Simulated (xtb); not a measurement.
# C3H9BP− (SMILES P[BH-]1CCC1) at GFN0-xTB, part 2 of 2

xtb 6.7.1. Earlier steps stand in the parts before.

## (3) The triplet at the same level

File .CHRG:

```
-1
```

File .UHF:

```
2
```

File struc.xyz:

```xyz
14

P     -1.883060     1.220530    -0.524380
B      0.019390     0.726990    -0.075810
C      0.146210    -0.275470     1.227890
C      0.680640    -1.374040     0.294850
C      0.597290    -0.523670    -0.983020
H     -1.991660     2.299820     0.343330
H     -1.599420     2.075970    -1.582190
H      0.677590     1.737910    -0.054810
H      0.867680     0.006130     2.003630
H     -0.772500    -0.574610     1.742560
H      0.046250    -2.267580     0.264970
H      1.698680    -1.703470     0.539740
H     -0.061880    -0.965500    -1.737260
H      1.574780    -0.383010    -1.459490
```

Launch:

```sh
$ xtb struc.xyz --grad --json --gfn 0 | tee xtb.out
```

Log:

```text
* xtb version 6.7.1
   ID    Z sym.   atoms
    1   15 P      1
    2    5 B      2
    3    6 C      3-5
    4    1 H      6-14

           -------------------------------------------------
          |                Calculation Setup                |
           -------------------------------------------------

          program call               : xtb struc.xyz --grad --json --gfn 0
          coordinate file            : struc.xyz
          omp threads                :                     1

           -------------------------------------------------
          |                 G F N 0 - x T B                 |
           -------------------------------------------------

      * Hamiltonian:
        H0-scaling (s, p, d)           2.000000    2.486800    2.270000
        zeta-weighting                 1.000000
      * Dispersion:
        s8                             2.850000
        a1                             0.800000
        a2                             4.600000
        s9                             0.000000
      * Repulsion:
        kExp                           1.500000
        rExp                           1.000000
      * Coulomb:
        alpha                          0.000000
        third order                    atomic
        anisotropic                    false
      * Polar bond correction:
        rad-shift                      0.053700
        strength                      -0.012900
        en-exp                         3.484700
        en-scale                       0.509700

          ...................................................
          :                      SETUP                      :
          :.................................................:
          :  # basis functions                  44          :
          :  # atomic orbitals                  43          :
          :  # shells                           29          :
          :  # electrons                        30          :
          :  electronic temp.          300.0000000     K    :
          :  accuracy                    1.0000000          :
          :  -> integral cutoff          0.2500000E+02      :
          :  -> integral neglect         0.1000000E-07      :
          ...................................................
  Checking positiv definite overlap ...  done.

         #    Occupation            Energy/Eh            Energy/eV
      -------------------------------------------------------------
         1        2.0000           -0.6248363             -17.0027
       ...           ...                  ...                  ...
        10        2.0000           -0.4875584             -13.2671
        11        2.0000           -0.4874915             -13.2653
        12        2.0000           -0.4587319             -12.4827
        13        2.0000           -0.4287068             -11.6657
        14        2.0000           -0.4276493             -11.6369
        15        1.0000           -0.3888913             -10.5823
        16        1.0000           -0.2167741              -5.8987 (HOMO)
        17        0.0000           -0.1920206              -5.2251 (LUMO)
        18                         -0.1412361              -3.8432
        19                         -0.1395741              -3.7980
        20                         -0.1239974              -3.3741
        21                         -0.1140648              -3.1039
       ...                                ...                  ...
        43                          0.8928189              24.2948
      -------------------------------------------------------------
                  HL-Gap            0.0247535 Eh            0.6736 eV
             Fermi-level            0.0000000 Eh            0.0000 eV

 EHT (total)                   0 d,  0 h,  0 min,  0.004 sec
 EHT setup                      ...        0 min,  0.000 sec (  2.116%)
 Coordination number            ...        0 min,  0.000 sec (  1.067%)
 EEQ model density              ...        0 min,  0.000 sec (  1.160%)
 D4 Dispersion                  ...        0 min,  0.000 sec (  3.725%)
 Integral evaluation            ...        0 min,  0.001 sec ( 30.677%)
 Cholesky factorization         ...        0 min,  0.000 sec (  1.014%)
 Zeroth order Hamiltonian       ...        0 min,  0.000 sec ( 10.072%)
 Gradient calculation           ...        0 min,  0.002 sec ( 46.567%)

         :::::::::::::::::::::::::::::::::::::::::::::::::::::
         ::                     SUMMARY                     ::
         :::::::::::::::::::::::::::::::::::::::::::::::::::::
         :: total energy             -16.330026495038 Eh    ::
         :: gradient norm              0.108566659468 Eh/a0 ::
         :: HOMO-LUMO gap              0.673576262099 eV    ::
         ::.................................................::
         :: H0 energy                -15.368682000797 Eh    ::
         :: repulsion energy           0.191002250253 Eh    ::
         :: electrostat energy        -1.121706884733 Eh    ::
         :: -> Gsolv                   0.000000000000 Eh    ::
         ::    -> Gsasa                0.000000000000 Eh    ::
         ::    -> Gshift               0.000000000000 Eh    ::
         :: dispersion energy         -0.004741014684 Eh    ::
         :: short-range corr.         -0.025898845077 Eh    ::
         :: add. restraining           0.000000000000 Eh    ::
         :: total charge              -1.000000000000 e     ::
         :::::::::::::::::::::::::::::::::::::::::::::::::::::

           -------------------------------------------------
          |                Property Printout                |
           -------------------------------------------------

    * Orbital Energies and Occupations

         #    Occupation            Energy/Eh            Energy/eV
      -------------------------------------------------------------
         1        2.0000           -0.6248363             -17.0027
       ...           ...                  ...                  ...
         4        2.0000           -0.5904118             -16.0659
         5        2.0000           -0.5621281             -15.2963
         6        2.0000           -0.5487020             -14.9309
         7        2.0000           -0.5225966             -14.2206
         8        2.0000           -0.5100341             -13.8787
         9        2.0000           -0.5006508             -13.6234
        10        2.0000           -0.4875584             -13.2671
        11        2.0000           -0.4874915             -13.2653
        12        2.0000           -0.4587319             -12.4827
        13        2.0000           -0.4287068             -11.6657
        14        2.0000           -0.4276493             -11.6369
        15        1.0000           -0.3888913             -10.5823
        16        1.0000           -0.2167741              -5.8987 (HOMO)
        17        0.0000           -0.1920206              -5.2251 (LUMO)
        18                         -0.1412361              -3.8432
        19                         -0.1395741              -3.7980
        20                         -0.1239974              -3.3741
        21                         -0.1140648              -3.1039
        22                         -0.0978644              -2.6630
        23                         -0.0958444              -2.6081
        24                         -0.0874458              -2.3795
        25                         -0.0712253              -1.9381
        26                         -0.0699262              -1.9028
        27                         -0.0601713              -1.6373
       ...                                ...                  ...
        43                          0.8928189              24.2948
      -------------------------------------------------------------
                  HL-Gap            0.0247535 Eh            0.6736 eV
             Fermi-level            0.0000000 Eh            0.0000 eV

     #   Z          covCN         q      C6AA      α(0)
     1  15 P        2.902     0.046   161.909    22.806
     2   5 B        3.760    -0.196    39.498    10.033
     3   6 C        3.786    -0.101    25.122     7.226
     4   6 C        3.922    -0.116    25.360     7.246
     5   6 C        3.786    -0.101    25.116     7.225
     6   1 H        0.977    -0.132     6.819     4.081
     7   1 H        0.977    -0.132     6.820     4.081
     8   1 H        0.923    -0.012     3.273     2.829
     9   1 H        0.924    -0.044     3.944     3.106
    10   1 H        0.924    -0.039     3.831     3.061
    11   1 H        0.924    -0.044     3.938     3.103
    12   1 H        0.924    -0.046     3.990     3.124
    13   1 H        0.924    -0.039     3.831     3.061
    14   1 H        0.924    -0.044     3.945     3.106

 Mol. C6AA /au·bohr⁶  :       2788.782375
 Mol. C8AA /au·bohr⁸  :      78439.175976
 Mol. α(0) /au        :         84.088230

Wiberg/Mayer (AO) data.
largest (>0.10) Wiberg bond orders for each atom

 ---------------------------------------------------------------------------
     #   Z sym  total        # sym  WBO       # sym  WBO       # sym  WBO
 ---------------------------------------------------------------------------
     1  15 P    2.696 --     7 H    0.953     6 H    0.953     2 B    0.612
     2   5 B    3.162 --     3 C    0.838     5 C    0.838     8 H    0.837
                             1 P    0.612
     3   6 C    3.848 --     4 C    1.012     9 H    0.978    10 H    0.975
                             2 B    0.838
     4   6 C    3.990 --     5 C    1.012     3 C    1.012    11 H    0.980
                            12 H    0.977
     5   6 C    3.848 --     4 C    1.012    14 H    0.978    13 H    0.975
                             2 B    0.838
     6   1 H    0.963 --     1 P    0.953
     7   1 H    0.963 --     1 P    0.953
     8   1 H    0.874 --     2 B    0.837
     9   1 H    0.991 --     3 C    0.978
    10   1 H    1.017 --     3 C    0.975
    11   1 H    0.986 --     4 C    0.980
    12   1 H    0.986 --     4 C    0.977
    13   1 H    1.018 --     5 C    0.975
    14   1 H    0.991 --     5 C    0.978
 ---------------------------------------------------------------------------

Topologies differ in total number of bonds
Writing topology from bond orders to xtbtopo.mol

 dipole moment from electron density (au)
     X       Y       Z
   1.4343  -1.0437   0.4139  total (Debye):    4.630

           -------------------------------------------------
          | TOTAL ENERGY              -16.330026495038 Eh   |
          | GRADIENT NORM               0.108566659468 Eh/α |
          | HOMO-LUMO GAP               0.673576262099 eV   |
           -------------------------------------------------

------------------------------------------------------------------------
------------------------------------------------------------------------
 total:
 * wall-time:     0 d,  0 h,  0 min,  0.015 sec
 *  cpu-time:     0 d,  0 h,  0 min,  0.015 sec
 * ratio c/w:     1.000 speedup
 SCF:
 * wall-time:     0 d,  0 h,  0 min,  0.004 sec
 *  cpu-time:     0 d,  0 h,  0 min,  0.004 sec
 * ratio c/w:     1.000 speedup
```

Standard error:

```text
normal termination of xtb
```

Wall time 0.042 s (1 thread of Intel Xeon Platinum 8488C (Sapphire Rapids), shared host).

## (4) Summary of results

This closing draws on all 2 parts.

Level: GFN0-xTB.

```
                                        quantity          value
                           singlet: total energy   -16.50214 Eh
                            singlet: HOMO energy      -10.58 eV
                            singlet: LUMO energy       -5.90 eV
                          singlet: HOMO–LUMO gap        4.68 eV
                      singlet: dispersion energy  -12.45 kJ/mol
               singlet: largest force on an atom     0.660 eV/Å
         singlet: mean polarisability (D4 model)     84.1 bohr³
                           triplet: total energy   -16.33003 Eh
            triplet: HOMO energy (partly filled)       -5.90 eV
                            triplet: LUMO energy       -5.23 eV
                      triplet: dispersion energy  -12.45 kJ/mol
               triplet: largest force on an atom     4.096 eV/Å
         triplet: mean polarisability (D4 model)     84.1 bohr³
vertical energy of the triplet above the singlet       4.684 eV
```

What this shows: The method runs without spin polarisation, so open shells lack the exchange term that lowers high spin: such gaps come out too high and can have the wrong sign. The largest force (singlet) is 0.66 eV/Å: the shape isn't a stationary point for this species at this level. At this shape the triplet lies 4.68 eV (452 kJ/mol) above the singlet. For an anion a state so high probably lies above electron detachment.
